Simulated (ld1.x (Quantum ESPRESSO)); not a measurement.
**Ruthenium: generating and testing a PAW potential**

Aim: build the potential from the settings below, then test how well it stands in for the atom: other configurations, scattering, ghost states and the plane-wave cutoff that it needs.

Program: ld1.x (Quantum ESPRESSO) 7.5. Reference atom: PBE, fully relativistic, spherical and spin-unpolarised. All values are calculated.

## 1. The atom and the settings

Typed settings, in words:

| Property | Result |
| --- | --- |
| element | ruthenium (Ru, Z = 44) |
| type | PAW |
| frozen core | [Ar] 3d10 |
| valence charge | 16 |
| reference configuration | 4s2 4p6 4d7 5s1 5p0 |
| partial waves | 4s (bound): rcut 1.35, rcutus 1.50 bohr; 5s (bound): rcut 1.35, rcutus 1.50 bohr; 4p (bound): rcut 1.50, rcutus 1.70 bohr; 5p (bound, empty): rcut 1.50, rcutus 1.70 bohr; 4d (bound): rcut 1.60, rcutus 2.10 bohr; 4d channel at 2.2 Ry: rcut 1.60, rcutus 2.10 bohr |
| local potential | all-electron potential smoothed inside 1.65 bohr (lloc = -2) |
| core correction | Bessel-smoothed model core, default radius (core density twice the valence density) |
| augmentation charge | BG, radius 1.00 bohr |

The nodes and maxima of the atom's own shells, from an earlier all-electron run, set the scale for the radii.

All-electron outer shells of the reference configuration (PBE, scalar-relativistic, ld1.x):

| shell | level (eV) | outermost node (bohr) | outermost maximum (bohr) |
| --- | --- | --- | --- |
| 3p | -447.22 | 0.16 | 0.36 |
| 3d | -273.12 | – | 0.30 |
| 4s | -76.37 | 0.48 | 0.92 |
| 4p | -46.42 | 0.49 | 0.98 |
| 4d | -5.20 | 0.48 | 1.21 |
| 5s | -4.24 | 1.24 | 2.73 |
| 5p | -0.91 | 1.41 | 3.97 |

## 2. Generation

Ru.in

```
 &input
   title='Ru', zed=44., rel=2, dft='PBE', iswitch=3,
   config='[Kr] 4d7 5s1 5p0', rel_dist='average',
   nld=5, rlderiv=2.30, eminld=-8.0, emaxld=5.0, deld=0.04
 /
 &inputp
   pseudotype=3, lpaw=.true., tm=.true., lloc=-2, rcloc=1.65,
   nlcc=.true., new_core_ps=.true.,
   which_augfun='BG', rmatch_augfun=1.00,
   file_pseudopw='Ru.UPF', file_wfcaegen='ae.wfc', file_wfcncgen='nc.wfc', file_beta='beta', file_chi='chi', file_wfcusgen='us.wfc'
 /
6
4S  1  0   2.00   0.00  1.35  1.50  0.0
5S  2  0   1.00   0.00  1.35  1.50  0.0
4P  2  1   6.00   0.00  1.50  1.70  0.0
5P  3  1   0.00   0.00  1.50  1.70  0.0
4D  3  2   7.00   0.00  1.60  2.10  0.0
4D  3  2   0.00   2.20  1.60  2.10  0.0
 &test
   configts(1)='4s2 4p6 4d7 5s1 5p0'
 /
```

On the command line:

```sh
ld1.x < Ru.in > Ru.out
```

The output, Ru.out (without the banner and most projector matrices):

```text
     Program LD1 v.7.5
     --------------------------- All-electron run ----------------------------

     Ru
     dirac relativistic calculation

     atomic number is 44.00
     dft =PBE   lsd =0 sic =0 latt =0  beta=0.20 tr2=1.0E-14
     Exchange-correlation= PBE
                           (   1   4   3   4   0   0   0)
     mesh =1233 r(mesh) = 101.06970 a.u. xmin = -7.00 dx = 0.01250
     1 Ry =  13.60569312 eV, c = 137.03599908

     n l j   nl                  e(Ry)          e(Ha)          e(eV)
     Spin orbit split results
     1 0 0.5 1S 1( 2.00)     -1611.5423      -805.7711    -21926.1494
     2 0 0.5 2S 1( 2.00)      -231.6535      -115.8268     -3151.8065
     2 1 0.5 2P 1( 2.00)      -214.0448      -107.0224     -2912.2275
     2 1 1.5 2P 1( 4.00)      -204.4220      -102.2110     -2781.3025
     3 0 0.5 3S 1( 2.00)       -40.7966       -20.3983      -555.0661
     3 1 0.5 3P 1( 2.00)       -33.9664       -16.9832      -462.1366
     3 1 1.5 3P 1( 4.00)       -32.3337       -16.1669      -439.9230
     4 0 0.5 4S 1( 2.00)        -5.6101        -2.8051       -76.3299
     4 1 0.5 4P 1( 2.00)        -3.5804        -1.7902       -48.7133
     4 1 1.5 4P 1( 4.00)        -3.3320        -1.6660       -45.3346
     3 2 1.5 3D 1( 4.00)       -20.2481       -10.1241      -275.4900
     3 2 2.5 3D 1( 6.00)       -19.9301        -9.9650      -271.1624
     4 2 1.5 4D 1( 2.80)        -0.3967        -0.1984        -5.3979
     4 2 2.5 4D 1( 4.20)        -0.3731        -0.1865        -5.0762
     5 0 0.5 5S 1( 1.00)        -0.3116        -0.1558        -4.2397
     5 1 0.5 5P 1( 0.00)        -0.0723        -0.0361        -0.9835
     5 1 1.5 5P 1( 0.00)        -0.0648        -0.0324        -0.8817
     Averaged results
     1 0     1S 1( 2.00)     -1611.5423      -805.7711    -21926.1494
     2 0     2S 1( 2.00)      -231.6535      -115.8268     -3151.8065
     2 1     2P 1( 6.00)      -207.6296      -103.8148     -2824.9442
     3 0     3S 1( 2.00)       -40.7966       -20.3983      -555.0661
     3 1     3P 1( 6.00)       -32.8780       -16.4390      -447.3275
     4 0     4S 1( 2.00)        -5.6101        -2.8051       -76.3299
     4 1     4P 1( 6.00)        -3.4148        -1.7074       -46.4608
     3 2     3D 1(10.00)       -20.0573       -10.0286      -272.8934
     4 2     4D 1( 7.00)        -0.3826        -0.1913        -5.2049
     5 0     5S 1( 1.00)        -0.3116        -0.1558        -4.2397
     5 1     5P 1( 0.00)        -0.0673        -0.0336        -0.9156

     final scf error:  5.0E-15 reached in  26 iterations

     Etot =   -9063.085871 Ry,   -4531.542936 Ha, -123309.565114 eV

     Ekin =    9431.349920 Ry,    4715.674960 Ha,  128320.052744 eV
     Encl =  -21925.106992 Ry,  -10962.553496 Ha, -298306.277426 eV
     Eh   =    3697.973749 Ry,    1848.986875 Ha,   50313.496006 eV
     Exc  =    -267.302548 Ry,    -133.651274 Ha,   -3636.836438 eV

     normalization and overlap integrals

     s(1S/1S) =  1.000000  <r> =   0.0334  <r2> =    0.0015  r(max) =   0.0216
     s(2S/2S) =  1.000000  <r> =   0.1453  <r2> =    0.0250  r(max) =   0.1229
     s(2P/2P) =  1.000000  <r> =   0.1236  <r2> =    0.0188  r(max) =   0.0957
     s(2P/2P) =  1.000000  <r> =   0.1284  <r2> =    0.0201  r(max) =   0.0993
     s(3S/3S) =  1.000000  <r> =   0.4024  <r2> =    0.1855  r(max) =   0.3600
     s(3P/3P) =  1.000000  <r> =   0.3956  <r2> =    0.1822  r(max) =   0.3467
     s(3P/3P) =  1.000000  <r> =   0.4063  <r2> =    0.1920  r(max) =   0.3600
     s(4S/4S) =  1.000000  <r> =   1.0190  <r2> =    1.1775  r(max) =   0.9193
     s(4P/4P) =  1.000000  <r> =   1.1075  <r2> =    1.4077  r(max) =   0.9664
     s(4P/4P) =  1.000000  <r> =   1.1387  <r2> =    1.4888  r(max) =   0.9909
     s(3D/3D) =  1.000000  <r> =   0.3821  <r2> =    0.1749  r(max) =   0.2984
     s(3D/3D) =  1.000000  <r> =   0.3856  <r2> =    0.1780  r(max) =   0.3022
     s(4D/4D) =  1.000000  <r> =   1.6853  <r2> =    3.5641  r(max) =   1.2102
     s(4D/4D) =  1.000000  <r> =   1.7140  <r2> =    3.6972  r(max) =   1.2255
     s(5S/5S) =  1.000000  <r> =   3.3897  <r2> =   13.3312  r(max) =   2.7273
     s(5P/5P) =  1.000000  <r> =   5.1717  <r2> =   32.1536  r(max) =   3.8221
     s(5P/5P) =  1.000000  <r> =   5.3850  <r2> =   34.8652  r(max) =   4.0181

     ------------------------ End of All-electron run ------------------------

     --------------------- Generating PAW atomic setup --------------------

      Generating local potential from pseudized AE potential:
      Matching radius rcloc =   1.6500
      Enforcing V''(0)=0 (lloc=-2)

      Local pseudo, rcloc= 1.634 Estimated cut-off energy=    12.12 Ry

      Computing core charge for nlcc:

       r > 0.66 : true rho core
      Core charge pseudized with two Bessel functions
      Integrated core pseudo-charge :  16.35

     Fully relativistic calculation: |psi|^2

     Wfc 4S LC norm =  0.99965349 SC norm =  0.00034644 missing  0.00000007
     Speed at rcutus      0.823 a.u.,  v/c =  0.006004,  (v/c)^2 = -0.00003605

     Wfc 5S LC norm =  0.99996767 SC norm =  0.00002970 missing  0.00000262
     Speed at rcutus      0.412 a.u.,  v/c =  0.003009,  (v/c)^2 =  0.00000906

     Wfc 4P LC norm =  0.99970511 SC norm =  0.00029479 missing  0.00000009
     Speed at rcutus      0.502 a.u.,  v/c =  0.003662,  (v/c)^2 = -0.00001341

     Wfc 4P LC norm =  0.99971873 SC norm =  0.00028092 missing  0.00000035
     Speed at rcutus      0.459 a.u.,  v/c =  0.003350,  (v/c)^2 = -0.00001123

     Wfc 5P LC norm =  0.99998714 SC norm =  0.00001203 missing  0.00000083
     Speed at rcutus      0.221 a.u.,  v/c =  0.001612,  (v/c)^2 =  0.00000260

     Wfc 5P LC norm =  0.99998825 SC norm =  0.00000897 missing  0.00000278
     Speed at rcutus      0.183 a.u.,  v/c =  0.001334,  (v/c)^2 =  0.00000178

     Wfc 4D LC norm =  0.99985506 SC norm =  0.00014492 missing  0.00000002
     Speed at rcutus      0.594 a.u.,  v/c =  0.004337,  (v/c)^2 =  0.00001881

     Wfc 4D LC norm =  0.99985889 SC norm =  0.00013691 missing  0.00000420
     Speed at rcutus      0.606 a.u.,  v/c =  0.004420,  (v/c)^2 =  0.00001954
      Wfc-us  4S rcutus= 1.516  Estimated cut-off energy=    23.41 Ry
      Wfc-us  5S rcutus= 1.516  Estimated cut-off energy=    45.91 Ry
      Wfc-us  4P rcutus= 1.717  Estimated cut-off energy=    28.78 Ry
      Wfc-us  4P rcutus= 1.717  Estimated cut-off energy=    28.62 Ry
      Wfc-us  5P rcutus= 1.717  Estimated cut-off energy=    52.69 Ry
      Wfc-us  5P rcutus= 1.717  Estimated cut-off energy=    51.83 Ry
      Wfc-us  4D rcutus= 2.098  Estimated cut-off energy=    26.45 Ry
      Wfc-us  4D rcutus= 2.098  Estimated cut-off energy=    26.41 Ry
      Wfc-us  4D rcutus= 2.098  Estimated cut-off energy=    48.44 Ry
      Wfc-us  4D rcutus= 2.098  Estimated cut-off energy=    48.30 Ry

     Required augmentation: BG   radius:    1.000000
     Message from routine us2paw:
     WARNING: using Bloechl style augmentation functions is not a good idea, as analytical overlap are not implemented in pwscf: use BESSEL or GAUSS instead.
     Message from routine us2paw:
     WARNING: using Bloechl style augmentation functions is not a good idea, as analytical overlap are not implemented in pwscf: use BESSEL or GAUSS instead.
     Message from routine us2paw:
     WARNING: using Bloechl style augmentation functions is not a good idea, as analytical overlap are not implemented in pwscf: use BESSEL or GAUSS instead.
     Message from routine us2paw:
     WARNING: using Bloechl style augmentation functions is not a good idea, as analytical overlap are not implemented in pwscf: use BESSEL or GAUSS instead.
     [... 1 repeated line left out ...]
     WARNING: using Bloechl style augmentation functions is not a good idea, as analytical overlap are not implemented in pwscf: use BESSEL or GAUSS instead.
     [... 1 repeated line left out ...]
     WARNING: using Bloechl style augmentation functions is not a good idea, as analytical overlap are not implemented in pwscf: use BESSEL or GAUSS instead.
     [... 1 repeated line left out ...]
     WARNING: using Bloechl style augmentation functions is not a good idea, as analytical overlap are not implemented in pwscf: use BESSEL or GAUSS instead.
     [... 1 repeated line left out ...]
     WARNING: using Bloechl style augmentation functions is not a good idea, as analytical overlap are not implemented in pwscf: use BESSEL or GAUSS instead.
     [... 1 repeated line left out ...]
     WARNING: using Bloechl style augmentation functions is not a good idea, as analytical overlap are not implemented in pwscf: use BESSEL or GAUSS instead.
     [... 1 repeated line left out ...]
     WARNING: using Bloechl style augmentation functions is not a good idea, as analytical overlap are not implemented in pwscf: use BESSEL or GAUSS instead.
     [... 1 repeated line left out ...]
     WARNING: using Bloechl style augmentation functions is not a good idea, as analytical overlap are not implemented in pwscf: use BESSEL or GAUSS instead.
     [... 1 repeated line left out ...]
     WARNING: using Bloechl style augmentation functions is not a good idea, as analytical overlap are not implemented in pwscf: use BESSEL or GAUSS instead.
     [... 1 repeated line left out ...]
     WARNING: using Bloechl style augmentation functions is not a good idea, as analytical overlap are not implemented in pwscf: use BESSEL or GAUSS instead.
     [... 1 repeated line left out ...]
     WARNING: using Bloechl style augmentation functions is not a good idea, as analytical overlap are not implemented in pwscf: use BESSEL or GAUSS instead.
     [... 1 repeated line left out ...]
     WARNING: using Bloechl style augmentation functions is not a good idea, as analytical overlap are not implemented in pwscf: use BESSEL or GAUSS instead.
     [... 1 repeated line left out ...]
     WARNING: using Bloechl style augmentation functions is not a good idea, as analytical overlap are not implemented in pwscf: use BESSEL or GAUSS instead.
     [... 1 repeated line left out ...]
     WARNING: using Bloechl style augmentation functions is not a good idea, as analytical overlap are not implemented in pwscf: use BESSEL or GAUSS instead.
     [... 1 repeated line left out ...]
     WARNING: using Bloechl style augmentation functions is not a good idea, as analytical overlap are not implemented in pwscf: use BESSEL or GAUSS instead.
     [... 1 repeated line left out ...]
     WARNING: using Bloechl style augmentation functions is not a good idea, as analytical overlap are not implemented in pwscf: use BESSEL or GAUSS instead.
     [... 1 repeated line left out ...]
     WARNING: using Bloechl style augmentation functions is not a good idea, as analytical overlap are not implemented in pwscf: use BESSEL or GAUSS instead.
     [... 1 repeated line left out ...]
     WARNING: using Bloechl style augmentation functions is not a good idea, as analytical overlap are not implemented in pwscf: use BESSEL or GAUSS instead.
     [... 1 repeated line left out ...]
     WARNING: using Bloechl style augmentation functions is not a good idea, as analytical overlap are not implemented in pwscf: use BESSEL or GAUSS instead.
     [... 1 repeated line left out ...]
     WARNING: using Bloechl style augmentation functions is not a good idea, as analytical overlap are not implemented in pwscf: use BESSEL or GAUSS instead.
     [... 1 repeated line left out ...]
     WARNING: using Bloechl style augmentation functions is not a good idea, as analytical overlap are not implemented in pwscf: use BESSEL or GAUSS instead.
     [... 1 repeated line left out ...]
     WARNING: using Bloechl style augmentation functions is not a good idea, as analytical overlap are not implemented in pwscf: use BESSEL or GAUSS instead.
     [... 1 repeated line left out ...]
     WARNING: using Bloechl style augmentation functions is not a good idea, as analytical overlap are not implemented in pwscf: use BESSEL or GAUSS instead.
     [... 1 repeated line left out ...]
     WARNING: using Bloechl style augmentation functions is not a good idea, as analytical overlap are not implemented in pwscf: use BESSEL or GAUSS instead.
     Gaussians generated with zeta:    31.640625

     Estimated PAW energy = -431.519453 Ryd

     The PAW screened D coefficients
     1.90824     0.72229     0.00000     0.00000     0.00000     0.00000
     0.00000     0.00000     0.00000     0.00000
     0.72229     0.17029     0.00000     0.00000     0.00000     0.00000
     0.00000     0.00000     0.00000     0.00000
     0.00000     0.00000    -2.20908     0.00000    -0.26891     0.00000
     0.00000     0.00000     0.00000     0.00000
     0.00000     0.00000     0.00000    -1.85334     0.00000    -0.22492
     0.00000     0.00000     0.00000     0.00000
     0.00000     0.00000    -0.26891     0.00000    -0.18843     0.00000
     0.00000     0.00000     0.00000     0.00000
     0.00000     0.00000     0.00000    -0.22492     0.00000    -0.12775
     0.00000     0.00000     0.00000     0.00000
     0.00000     0.00000     0.00000     0.00000     0.00000     0.00000
    -0.71254     0.00000    -0.56036     0.00000
     0.00000     0.00000     0.00000     0.00000     0.00000     0.00000
     0.00000    -0.68174     0.00000    -0.53849
     0.00000     0.00000     0.00000     0.00000     0.00000     0.00000
    -0.56036     0.00000    -3.18332     0.00000
     0.00000     0.00000     0.00000     0.00000     0.00000     0.00000
     0.00000    -0.53849     0.00000    -2.98702

     The PAW descreened D coefficients (US)
    -3.38827    -1.23191     0.00000     0.00000     0.00000     0.00000
     0.00000     0.00000     0.00000     0.00000
    -1.23191    -0.55101     0.00000     0.00000     0.00000     0.00000
     0.00000     0.00000     0.00000     0.00000
     0.00000     0.00000    -0.84154     0.00000    -0.87479     0.00000
     0.00000     0.00000     0.00000     0.00000
     0.00000     0.00000     0.00000    -0.91081     0.00000    -0.71447
     0.00000     0.00000     0.00000     0.00000
     0.00000     0.00000    -0.87479     0.00000    -0.53325     0.00000
     0.00000     0.00000     0.00000     0.00000
     0.00000     0.00000     0.00000    -0.71447     0.00000    -0.37597
     0.00000     0.00000     0.00000     0.00000
     0.00000     0.00000     0.00000     0.00000     0.00000     0.00000
     2.14507     0.00000    -1.48765     0.00000
     0.00000     0.00000     0.00000     0.00000     0.00000     0.00000
     0.00000     2.05163     0.00000    -1.37953
     0.00000     0.00000     0.00000     0.00000     0.00000     0.00000
    -1.48765     0.00000    -7.72863     0.00000
     0.00000     0.00000     0.00000     0.00000     0.00000     0.00000
     0.00000    -1.37953     0.00000    -7.25679

     ------------------- End of pseudopotential generation -------------------

     [... the all-electron block is printed once more ...]


     Computing logarithmic derivative in   2.30385
     Computing logarithmic derivative in   2.30385
     Computing the partial wave expansion
     R is outside the sphere for l=    0 j= 0.50
     R is outside the sphere for l=    0 j= 0.50
     R is outside the sphere for l=    1 j= 0.50
     R is outside the sphere for l=    1 j= 0.50
     R is outside the sphere for l=    1 j= 1.50
     R is outside the sphere for l=    1 j= 1.50
     R is outside the sphere for l=    2 j= 1.50
     R is outside the sphere for l=    2 j= 1.50
     R is outside the sphere for l=    2 j= 2.50
     R is outside the sphere for l=    2 j= 2.50

     ---------------------- Testing the pseudopotential ----------------------

     Ru
     dirac relativistic calculation

     atomic number is 44.00   valence charge is 16.00
     dft = SLA  PW   PBX  PBC   lsd =0 sic =0 latt =0  beta=0.20 tr2=1.0E-14
     mesh =1233 r(mesh) = 101.06970 xmin = -7.00 dx = 0.01250

     n l  j  nl             e AE (Ry)       e PS (Ry)    De AE-PS (Ry)
     1 0 0.5 4S   1( 2.00)       -5.61015       -5.61015       -0.00000
     2 1 0.5 4P   1( 2.00)       -3.58036       -3.58036        0.00000
     2 1 1.5 4P   1( 4.00)       -3.33203       -3.33203        0.00000
     3 2 1.5 4D   1( 2.80)       -0.39674       -0.39674        0.00000
     3 2 2.5 4D   1( 4.20)       -0.37309       -0.37310        0.00000
     2 0 0.5 5S   1( 1.00)       -0.31161       -0.31161       -0.00000
     3 1 0.5 5P   1( 0.00)       -0.07229       -0.07229       -0.00000
     3 1 1.5 5P   1( 0.00)       -0.06480       -0.06480        0.00000

     eps = 2.5E-15  iter =  8

     Etot =   -9063.085871 Ry,   -4531.542936 Ha, -123309.565114 eV
     Etotps =  -431.519435 Ry,    -215.759718 Ha,   -5871.121009 eV

     Ekin =     263.104107 Ry,     131.552054 Ha,    3579.713742 eV
     Encl =    -588.615156 Ry,    -294.307578 Ha,   -8008.517177 eV
     Ehrt =     161.294195 Ry,      80.647097 Ha,    2194.519318 eV
     Ecxc =    -267.302581 Ry,    -133.651291 Ha,   -3636.836893 eV
     (Ecc =     -69.000974 Ry,     -34.500487 Ha,    -938.806076 eV)

     ---------------------- End of pseudopotential test ----------------------
```

Run time: 1.5 s. Hardware: 1 thread, shared host. (Generation and the later configuration tests together.)

(Part 1 of 2 ends here.)
